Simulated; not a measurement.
# Sn2TeS (ordered alloy on rocksalt lattice): testing the settings of optics runs

Aim: run 3 optics inputs for Sn2TeS (ordered alloy on rocksalt lattice) as typed, and read from each log whether it ends well.

Computed with an electronic-structure code (plane waves, PAW; the settings change from run to run, as each input shows, unless a step's input says otherwise).

2 further runs of the same task are left out: 2 that didn't finish.

### Step 1. The structure to begin with

The structure is tetragonal, space group P4/mmm (No. 123). Conventional cell: a = 4.322 Å, b = 4.322 Å, c = 6.150 Å, α = 90.00°, β = 90.00°, γ = 90.00°. Around S (site symmetry 4/mmm) lie 6 Sn at 3.06 to 3.07 Å. Sn (site symmetry 4/mmm) is surrounded by 4 Te at 3.06 Å and 2 S at 3.07 Å. Around Te (site symmetry 4/mmm) lie 6 Sn at 3.06 to 3.07 Å. Sn (site symmetry 4/mmm) is surrounded by 4 S at 3.06 Å and 2 Te at 3.07 Å.

Coordinates:

```
S Sn Te
1.0
     4.32183    0.00000    0.00000
     0.00000    4.32183    0.00000
     0.00000    0.00000    6.15000
S Sn Te
1 2 1
Direct
  0.00000 0.00000 0.00000
  0.00000 0.00000 0.50000
  0.50000 0.50000 0.00000
  0.50000 0.50000 0.50000
```

The cell was relaxed beforehand with r2SCAN; those runs aren't shown. No run includes spin-orbit coupling, which matters for Sn, Te.

For scale, an earlier run with the standard settings (PBE, 6×6×4, gaussian width 0.1 eV, scissors 0 eV) gave tallest peak of ε₂: 51.7 at 1.75 eV.

### Step 2. Run 1

Input file input.yaml:

```yaml
crystal:
  lattice:
    - [4.3218307399, 0.0, 0.0]
    - [0.0, 4.3218307399, 0.0]
    - [0.0, 0.0, 6.1499981106]
  atoms:
    - { symbol: S, position: [0.0, 0.0, 0.0] }
    - { symbol: Sn, position: [0.0, 0.0, 0.5] }
    - { symbol: Te, position: [0.5, 0.5, 0.5] }
    - { symbol: Sn, position: [0.5, 0.5, 0.0] }
kpoints:
  mp_grid: { grid: [4, 4, 4] }
hamiltonian:
  xc: pbe
scf:
  occupations: { method: fermi_dirac, width: 0.02 }
output:
  optics:
    e_range: [0, 15]
    de: 40
    sigma: 0.15
    scissors: 0
    scheme: fermi_dirac
    drude_damping: 0.1
    bands: auto
```

Started as:

```sh
> dft run input.yaml --threads 4 --pin off --max-ram 3686MiB --backend cpu --events-out ev --progress --plain --runs-dir out
```

Standard output, shortened:

```text
Warning: RAYON_NUM_THREADS=4 ignored (pool sized by the plan → 4); use --threads N
[...]
Pseudopotentials: kind: paw
Pseudopotential: S, paw, valence charge 6, recommended cutoff 420 eV (normal), S.paw
Pseudopotential: Sn, paw, valence charge 14, recommended cutoff 420 eV (normal), Sn.paw
Pseudopotential: Te, paw, valence charge 16, recommended cutoff 420 eV (normal), Te.paw
Functional definition: PBE
[...]
Crystal: 4 atoms, lattice volume = 114.871 Å³
Basis set: ecut = 420 eV, 2245 PW (Γ)
Bands: 30, of which v1, the nominal top of the filled ones, is band 25 counted from 1 (24 counted from 0)
Symmetry: 16 space group operations
Space group: P4/mmm (ITA 123), of the structure as read, at distance tolerance 4.9e-5 Å
k-points: 18 of 64
[...]
SCF iter   1: F=—  HF=-19931.505033 eV  |F-HF|=—  |Δ(HF+E_count)|=         —  Δρ=1.36e-3  dr2=4.24e-3  ethr=1.77e-3  ⟨swp⟩=8.7  Hψ=2621  notcnv=0
[...]
SCF iter  10: F=-19931.502132 eV  HF=-19931.502132 eV  |F-HF|=0.00e0  |Δ(HF+E_count)|=  3.64e-12  Δρ=4.68e-8  dr2=2.56e-12  ethr=1.00e-12  ⟨swp⟩=6.4  Hψ=1776  notcnv=0
the search or the solves at the SCF's close seem to have found levels that the self-consistency loop had missed (the run counts 1). By its estimate they hold under 1e-12 electrons; where the run keeps them, the occupations were computed again with them
[...]
NSCF: frozen V_eff on 18 k-points
[...]
SCF converged after 10 iterations
Free energy (F): -19931.502132 eV
[...]
E sigma→0 (E₀):  -19931.502073 eV
Entropy (-TS):   -0.000118 eV (-0.029 meV/atom)
Fermi energy:    9.068909 eV
[...]
--- Band table (eV; the first three rows and the last of 18) ---
[...]
```

It took 70 s on 4 threads of Arm Neoverse V1, shared host; peak memory 1.1 GiB.

What is wrong: The run ended without an error, but left no usable result. The energy step is wider than the whole range. Cure: take a step of about 0.05 eV.

### Step 3. Run 2

input.yaml: that of step 2 with these lines changed.

```diff
@@ -13,3 +13,3 @@
 hamiltonian:
-  xc: pbe
+  xc: lda
 scf:
@@ -18,8 +18,12 @@
   optics:
-    e_range: [0, 15]
-    de: 40
-    sigma: 0.15
+    e_range: [0.5, 20]
+    de: 0.05
+    sigma: 0.03
     scissors: 0
-    scheme: fermi_dirac
-    drude_damping: 0.1
+    scheme: gaussian
+    drude_damping: 0.2
     bands: auto
+  write_density: true
+  write_potential: true
+  elf: true
+  volumetric_format: npy
```

Started as:

```sh
> dft run input.yaml --threads 4 --pin off --max-ram 3686MiB --backend cpu --events-out ev --progress --plain --runs-dir out
```

Standard output:

```text
Warning: RAYON_NUM_THREADS=4 ignored (pool sized by the plan → 4); use --threads N
Engine: dft, aarch64-unknown-linux-gnu
[... 4 set-up lines as earlier in the session ...]
Functional definition: SPW92
  exchange = slater_x
  correlation = pw_c
Crystal: 4 atoms, lattice volume = 114.871 Å³
Basis set: ecut = 420 eV, 2245 PW (Γ)
Bands: 30, of which v1, the nominal top of the filled ones, is band 25 counted from 1 (24 counted from 0)
[... 2 set-up lines as earlier in the session ...]
k-points: 18 of 64
Non-local potential: S, projectors of the file, l = 0: 2, l = 1: 2, l = 2: 2
Non-local potential: Sn, projectors of the file, l = 0: 2, l = 1: 2, l = 2: 2, l = 3: 2
Non-local potential: Te, projectors of the file, l = 0: 2, l = 1: 2, l = 2: 2, l = 3: 2
PAW form: soft (Blöchl's): semilocal exchange-correlation on the pseudo side does not see the compensation charge
PAW frozen core: S, regenerated for the run's functional, and the local potential with it (the file was generated under x = pbe(κ = 0.804, μ = 0.2195149727645171), c = pbe(β = 0.06672455060314922))
PAW frozen core: Sn, regenerated for the run's functional, and the local potential with it (the file was generated under x = pbe(κ = 0.804, μ = 0.2195149727645171), c = pbe(β = 0.06672455060314922))
PAW frozen core: Te, regenerated for the run's functional, and the local potential with it (the file was generated under x = pbe(κ = 0.804, μ = 0.2195149727645171), c = pbe(β = 0.06672455060314922))
PAW one-centre angular grid: S, 110 points (default); XC on 64 Gauss nodes
PAW one-centre angular grid: Sn, 590 points (default); XC on 64 Gauss nodes
PAW one-centre angular grid: Te, 590 points (default); XC on 64 Gauss nodes
Initial density: superposition of atomic densities (neutral atoms: chi_scale 0, normalization atom), corrected by the library's trained network
Initial wavefunctions: pseudopotential atomic-orbital guess
Functional: x = slater, c = lda
SCF iter   1: F=—  HF=-19456.815714 eV  |F-HF|=—  |Δ(HF+E_count)|=         —  Δρ=6.44e-3  dr2=6.01e-2  ethr=1.77e-3  ⟨swp⟩=8.7  Hψ=2663  notcnv=0
preconditioner: auto → Resta (q_TF=auto, 2.375 Å⁻¹)  ε∞=2.9  [insulator: Δε(μ)=0.180 eV  Ē_g=15.915 eV  σ=0.020 eV  W_gap=0.98  n_scr=28 (ndim 8)  ℏωp=21.9 eV  f_vac=0.004  D(μ)=0.08/eV (n_scr^D=0)  ε∞_Penn≈2.9]
SCF iter   2: F=—  HF=-19456.799730 eV  |F-HF|=—  |Δ(HF+E_count)|=   1.60e-2  Δρ=3.22e-3  dr2=1.74e-2  ethr=1.20e-4  ⟨swp⟩=2.0  Hψ=765  notcnv=0  defer=13
SCF iter   3: F=—  HF=-19456.795017 eV  |F-HF|=—  |Δ(HF+E_count)|=   4.71e-3  Δρ=3.95e-4  dr2=3.13e-4  ethr=3.47e-5  ⟨swp⟩=2.1  Hψ=722  notcnv=0  defer=14
SCF iter   4: F=—  HF=-19456.794922 eV  |F-HF|=—  |Δ(HF+E_count)|=   9.42e-5  Δρ=6.04e-5  dr2=5.80e-6  ethr=6.26e-7  ⟨swp⟩=2.4  Hψ=950  notcnv=0  defer=14
SCF iter   5: F=—  HF=-19456.794920 eV  |F-HF|=—  |Δ(HF+E_count)|=   2.07e-6  Δρ=1.88e-5  dr2=4.31e-7  ethr=1.16e-8  ⟨swp⟩=2.1  Hψ=979  notcnv=0  defer=14
SCF iter   6: F=—  HF=-19456.794919 eV  |F-HF|=—  |Δ(HF+E_count)|=   9.15e-7  Δρ=3.99e-6  dr2=1.69e-8  ethr=8.61e-10  ⟨swp⟩=2.0  Hψ=944  notcnv=0  defer=14
SCF iter   7: F=—  HF=-19456.794919 eV  |F-HF|=—  |Δ(HF+E_count)|=   2.60e-9  Δρ=1.13e-6  dr2=1.44e-9  ethr=3.39e-11  ⟨swp⟩=2.0  Hψ=934  notcnv=0  defer=14
SCF iter   8: F=—  HF=-19456.794919 eV  |F-HF|=—  |Δ(HF+E_count)|=  3.64e-10  Δρ=1.93e-7  dr2=5.48e-11  ethr=2.88e-12  ⟨swp⟩=2.1  Hψ=971  notcnv=0  defer=14
SCF iter   9: F=-19456.794919 eV  HF=-19456.794919 eV  |F-HF|=3.64e-12  |Δ(HF+E_count)|=  7.28e-12  Δρ=4.94e-8  dr2=2.57e-12  ethr=1.00e-12  ⟨swp⟩=7.3  Hψ=1780  notcnv=0
SCF 1 converged in 9 iterations: F = -19456.794919 eV  dr2 = 2.57e-12
NSCF: frozen V_eff on 18 k-points
Optics k sum: 0 of 18 k-points
[...]
output.optics: what the bands over the 115 summed would add to eps1, eps2 and the energy-loss function is held between a lower and an upper bound (5 Lanczos steps). eps1, eps2 and their loss function (loss_summed_bands) are given on every row as the summed bands alone make them. Along an axis, on a row where the two bounds hold the loss function to about 1 % of the greater of itself and 0.5 % of |1/eps|, its cell (loss_completed) is given, with the completed eps1 and eps2 that it is formed of (a cell that is left empty reads nan in the table and null in the record). The two bounds hold it so along every axis on all 391 rows up to 20.000 eV. The run works to bound the rows up to 31.989 eV and no higher ones: a peak of the loss function over that energy may be left empty with no warning. To have the run work for it, set output.optics.bands.spectra_wanted_up_to to a higher energy. perfect_screening_sum, loss_f_sum_n_eff and, beside carriers, perfect_screening_limit are those of loss_summed_bands: over the bounded function the two sums would run over rows that are not all bounded, and lack what the bands left out lay past the top of the energy grid. Bounded is said of the bands left out alone, which are those that the basis at basis.ecutwfc holds: it says nothing of that cutoff, of the k-point mesh, of what the sum inside its cells errs by (eps2_relative_error), of the factors of all_electron_strengths, nor of how far the SCF is converged. The bands left out are taken at the k-points, and what their mean over the points' cells stands off that by is in neither bound: the run's estimate of it, which the test of a row counts in, is 0.15 % of |eps| at the most among the values given; where the mean stood off by over 0.5 % the points' spread read 0.1 to 3 times that
SCF converged after 9 iterations
Free energy (F): -19456.794919 eV
Harris-Foulkes:  -19456.794919 eV  (|F-HF|=3.64e-12)
Internal energy: -19456.794760 eV  (E = F + TS)
E sigma→0 (E₀):  -19456.794840 eV
Entropy (-TS):   -0.000159 eV (-0.040 meV/atom)
Fermi energy:    8.682880 eV
--- Per-component energies (eV) ---
  E_band       = -491.800221
  E_kinetic    = 658.465621
  E_local      = -3471.833329  (includes V_loc(G=0)·N_el)
  E_nonlocal   = -332.220026
  E_hartree    = 2065.050357
  E_xc         = -978.532756
  E_vxc        = -389.629850  (∫ρ·V_xc dr)
  E_paw        = -13061.406811  (= ΣΔE_a)
  E_vpaw       = -1086.683152  (= ΣTr[D̂ρ^β])
  E_aug_tail   = -0.000203  (compensation charges beyond the density's cutoff)
  E_ewald      = -4337.999269
  E_core_change = 1.681655  (= ΣΔE_core)
  E_smearing   = -0.000159  (= −TS)
  E_closure    = 0.000000  (closes the sum)
  Σ components = -19456.794919   (vs F -19456.794919, Δ=0.00e0)
--- Band table (eV; the first three rows and the last of 18) ---
  k-point 0: bands = ["-28.5962", "-28.5885", "-28.5766", "-28.5712", "-28.5712", "-13.3046", "-13.2987", "-13.2969", "-13.2798", "-13.2798", "-13.2239", "-13.1949", "-13.1949", "-13.1882", "-13.1764", "-4.7190", "-3.3715", "2.0869", "2.9729", "3.5521", "4.7851", "4.7851", "6.2195", "6.2195", "6.2770", "11.0368", "11.8590", "12.1459", "12.1459", "13.4425"]
  k-point 1: bands = ["-28.5962", "-28.5885", "-28.5764", "-28.5712", "-28.5712", "-13.3046", "-13.2972", "-13.2969", "-13.2796", "-13.2796", "-13.2245", "-13.1953", "-13.1953", "-13.1882", "-13.1765", "-4.5616", "-3.6155", "1.6654", "2.9544", "4.2917", "4.9520", "4.9520", "5.9765", "5.9765", "7.2031", "10.1809", "11.2233", "12.0548", "12.0548", "12.7868"]
  k-point 2: bands = ["-28.5962", "-28.5885", "-28.5763", "-28.5712", "-28.5712", "-13.3045", "-13.2968", "-13.2956", "-13.2793", "-13.2793", "-13.2250", "-13.1958", "-13.1958", "-13.1883", "-13.1765", "-4.1804", "-4.0816", "1.5728", "2.4831", "5.2880", "5.2880", "5.5668", "5.5668", "6.3600", "6.6627", "10.1548", "10.5935", "11.5470", "12.0865", "12.0865"]
  k-point 17: bands = ["-28.5969", "-28.5862", "-28.5755", "-28.5715", "-28.5715", "-13.3293", "-13.2822", "-13.2822", "-13.2822", "-13.2778", "-13.2166", "-13.1985", "-13.1985", "-13.1909", "-13.1715", "-3.5749", "-2.8788", "1.2357", "1.2641", "3.3166", "3.3166", "4.1007", "4.1007", "7.1049", "7.9205", "9.4523", "9.6931", "11.9681", "11.9681", "13.8885"]
```

It took 72 s on 4 threads of Arm Neoverse V1, shared host; peak memory 1.1 GiB.

From the head of optics.tsv:

```
# eps2_relative_error = 0.0143
# drude_weight_relative_error = 0.3355
# drude_damping_ev = 2e-1
# drude_plasma_energy_squared_ev2(xx yy zz xy xz yz) = 1.336488 1.336488 1.621551 0.000000 0.000000 0.000000
# drude_plasma_energy_ev(xx yy zz) = 1.156066 1.156066 1.273401
# f_sum_n_eff(xx yy zz) = 46.344397 46.344397 46.424263 of n_electrons = 50.000000
# n_bands = 115
# n_bands_set_by = photon_energy
# valid_up_to_ev = 39.744222
```

The dielectric function from optics.tsv (yy equals xx), one row in 25 (narrow peaks fall between the rows):

```csv
E (eV),ε₂ xx,ε₂ zz,ε₁ xx,ε₁ zz
0.50,14.63,20.65,37.71,31.30
1.75,51.20,68.76,11.56,5.19
3.00,14.49,14.38,-13.60,-12.36
4.25,4.23,4.04,-6.17,-6.43
5.50,2.72,2.36,-1.16,-1.10
6.75,3.73,3.57,-1.02,-0.56
8.00,3.06,2.98,-2.44,-2.17
9.25,1.75,1.72,-1.69,-1.79
10.50,1.20,1.24,-1.26,-1.07
11.75,0.67,0.69,-0.74,-0.72
13.00,0.50,0.51,-0.39,-0.38
14.25,0.37,0.38,-0.11,-0.09
15.50,0.32,0.34,0.09,0.07
16.75,0.28,0.30,0.22,0.27
18.00,0.17,0.16,0.33,0.33
19.25,0.11,0.13,0.48,0.48
```

Tallest peaks of ε₂ (mean of the periodic axes): 54.9 at 1.35 eV, 57.1 at 1.75 eV, 55.4 at 1.95 eV. The range starts at 0.5 eV, above the onset, so lower lines are cut off.

(Continued in part 2 of 2.)
